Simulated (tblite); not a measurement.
# IPEA1-xTB run of C2H4OSe (SMILES O=CC[SeH])

What is the energy change on altering one bond length of C2H4OSe at IPEA1-xTB? The job is set up through an ASE script.

The calculation is run with tblite 0.8.0.

18 further runs of the same task are left out: 18 set aside as unsound or not needed.

## Step 1: The molecule

C2H4OSe: 8 atoms, total charge 0, spin state singlet. As SMILES, `O=CC[SeH]`. The shape comes from GFN2-xTB, which is rough for such elements, and wasn't checked as a minimum. This is one conformer, not always the lowest.

Bond lengths: O1–C2 1.199 Å, C2–C3 1.492 Å, C3–Se4 1.983 Å, C2–H5 1.107 Å, C3–H6 1.090 Å, C3–H7 1.090 Å, Se4–H8 1.447 Å. Angles: O1–C2–C3 124.7°, C2–C3–Se4 105.7°, O1–C2–H5 121.8°, C3–C2–H5 113.5°, C2–C3–H6 112.8°, C2–C3–H7 112.3°, Se4–C3–H6 108.9°, Se4–C3–H7 105.2°, C3–Se4–H8 95.2°, H6–C3–H7 111.4°.

## Step 2: Energy and forces at IPEA1-xTB

Input file start.xyz:

```xyz
8

O     -1.293600     0.633620    -1.308750
C     -0.604580     0.789440    -0.340230
C      0.683750     0.078660    -0.091720
Se     0.298680    -1.246480     1.331860
H     -0.913330     1.447560     0.494570
H      1.054080    -0.446260    -0.972080
H      1.444980     0.736040     0.328260
H     -0.669970    -1.992570     0.558100
```

Input file xtb_job.py:

```python
import json
import numpy as np
from ase.io import read
from tblite.ase import TBLite
from ase.units import kcal, mol as mol_
from ase.units import Debye

atoms = read("start.xyz")
start = atoms.get_positions()

atoms.calc = TBLite(method="IPEA1-xTB", accuracy=0.1, spin_polarization=1.0)
print(f"Potential energy: {atoms.get_potential_energy() / (kcal / mol_):.6f} kcal/mol")
print(f"Dipole: {np.linalg.norm(atoms.get_dipole_moment()) / Debye:.4f} D")
for a, q in zip(atoms, atoms.get_charges()):
    print(f"{a.symbol}{a.index + 1} {q:+.4f}")
print("Forces (eV/angstrom):")
for a, F in zip(atoms, atoms.get_forces()):
    print(f"{a.symbol:<2} {F[0]:11.6f} {F[1]:11.6f} {F[2]:11.6f}")
json.dump(dict(energy=atoms.get_potential_energy(), forces=atoms.get_forces().tolist(), dipole=atoms.get_dipole_moment().tolist(), charges=atoms.get_charges().tolist(),
               symbols=atoms.get_chemical_symbols(), start=start.tolist(), final=atoms.positions.tolist()), open("results.json", "w"))
```

Command:

```bash
$ python xtb_job.py
```

Standard output:

```text
------------------------------------------------------------
  cycle        total energy    energy error   density error
------------------------------------------------------------
      1     -15.04086889659  -1.5198527E+01   3.0975619E-01
      2     -15.10809905616  -6.7230160E-02   2.2339871E-01
      3     -15.19385231682  -8.5753261E-02   1.3997203E-01
      4     -15.26820587446  -7.4353558E-02   1.6105016E-02
      5     -15.27028837717  -2.0825027E-03   5.4818852E-03
      6     -15.27045432550  -1.6594832E-04   1.0722849E-03
      7     -15.27045629569  -1.9701882E-06   5.4462918E-04
      8     -15.27045888227  -2.5865787E-06   1.4378173E-04
      9     -15.27045889409  -1.1827462E-08   1.4643640E-05
     10     -15.27045889516  -1.0630785E-09   2.3241982E-06
     11     -15.27045889521  -5.6825655E-11   3.2365017E-07
------------------------------------------------------------

 total:                                   0.019 sec
Potential energy: -9582.357627 kcal/mol
Dipole: 2.2321 D
O1 -0.2970
C2 +0.1460
C3 -0.0286
Se4 -0.0757
H5 +0.0536
H6 +0.0539
H7 +0.0563
H8 +0.0916
Forces (eV/angstrom):
O    -0.024264    0.001666   -0.066776
C     0.172267   -0.379159    0.177893
C     0.036271   -0.011385    0.223352
Se   -0.541309    0.066467   -0.754004
H     0.126253   -0.020913    0.036085
H    -0.061065    0.144423    0.112561
H    -0.196083   -0.182305   -0.109660
H     0.487930    0.381208    0.380549
```

Wall time 1.6 s (1 thread of Intel Xeon at 2.50GHz (Skylake/Cascade Lake), shared host); peak memory 0.09 GiB.

## Step 3: The distorted shape, same level

Input file xtb_job.py:

```python
import json
import numpy as np
from ase import Atoms
from ase.units import Bohr
from tblite.ase import TBLite
from ase.units import Debye

molecule = Atoms(["O", "C", "C", "Se", "H", "H", "H", "H"], positions=Bohr * np.array([
    [-2.357029, 1.010811, -2.709820],
    [-1.054970, 1.305268, -0.879582],
    [1.379621, -0.037912, -0.409967],
    [0.651944, -2.542063, 2.280210],
    [-1.725944, 2.735492, 0.934602],
    [2.079443, -1.029867, -2.073606],
    [2.818137, 1.204356, 0.383681],
    [-1.178539, -3.951969, 0.818015],
]))
start = molecule.get_positions()

molecule.calc = TBLite(
    method="IPEA1-xTB",
    charge=0,
    multiplicity=1,
    accuracy=0.1,
    spin_polarization=1.0,
)
print(f"Energy: {molecule.get_potential_energy():.6f} eV")
print(f"Dipole: {np.linalg.norm(molecule.get_dipole_moment()) / Debye:.4f} D")
for a, q in zip(molecule, molecule.get_charges()):
    print(f"{a.symbol}{a.index + 1} {q:+.4f}")
print("Forces (eV/angstrom):")
for a, F in zip(molecule, molecule.get_forces()):
    print(f"{a.symbol:<2} {F[0]:11.6f} {F[1]:11.6f} {F[2]:11.6f}")
json.dump(dict(energy=molecule.get_potential_energy(), forces=molecule.get_forces().tolist(), dipole=molecule.get_dipole_moment().tolist(), charges=molecule.get_charges().tolist(),
               symbols=molecule.get_chemical_symbols(), start=start.tolist(), final=molecule.positions.tolist()), open("results.json", "w"))
```

Command:

```bash
$ python xtb_job.py
```

Standard output:

```text
------------------------------------------------------------
  cycle        total energy    energy error   density error
------------------------------------------------------------
      1     -15.02027363297  -1.5162578E+01   3.0546136E-01
      2     -15.06960163349  -4.9328001E-02   2.2604966E-01
      3     -15.17626799946  -1.0666637E-01   1.4107452E-01
      4     -15.25375350496  -7.7485506E-02   1.5982824E-02
      5     -15.25586866582  -2.1151609E-03   5.5652041E-03
      6     -15.25603976754  -1.7110172E-04   1.0123628E-03
      7     -15.25603942442   3.4311968E-07   4.2227530E-04
      8     -15.25604090576  -1.4813408E-06   1.6448195E-04
      9     -15.25604093337  -2.7606337E-08   3.6330548E-05
     10     -15.25604094160  -8.2300282E-09   1.7228651E-06
------------------------------------------------------------

 total:                                   0.020 sec
Energy: -415.138019 eV
Dipole: 2.1675 D
O1 -0.2866
C2 +0.1508
C3 -0.0258
Se4 -0.0725
H5 +0.0315
H6 +0.0567
H7 +0.0545
H8 +0.0914
Forces (eV/angstrom):
O     0.324430    0.355053    0.912261
C    -0.972349    1.414964    2.088594
C    -0.187596    0.258910    0.474254
Se   -0.536702    0.056326   -0.752050
H     1.211416   -2.459506   -3.080638
H    -0.126405    0.182336    0.091209
H    -0.200301   -0.189128   -0.114506
H     0.487505    0.381044    0.380876
```

Wall time 0.53 s (1 thread of Intel Xeon at 2.50GHz (Skylake/Cascade Lake), shared host).

## Step 4: What came out

Level: IPEA1-xTB.

| quantity | value |
| --- | --- |
| first shape: total energy | -15.27046 Eh |
| first shape: dipole moment | 2.23 D |
| first shape: largest force on an atom | 0.931 eV/Å |
| distorted shape: total energy | -15.25604 Eh |
| distorted shape: dipole moment | 2.17 D |
| distorted shape: largest force on an atom | 4.124 eV/Å |
| energy change with the C2–H5 bond stretched from 1.107 to 1.273 Å | 0.392 eV |

In words: With the C2–H5 bond stretched from 1.107 to 1.273 Å the energy rises by 0.39 eV (37.9 kJ/mol). The first shape isn't relaxed at this level, so the change isn't measured from a minimum. The largest force (first shape) is 0.93 eV/Å: the shape isn't a stationary point for this species at this level. Mulliken charges (distorted shape) run from -0.29 on O1 to +0.15 on C2.
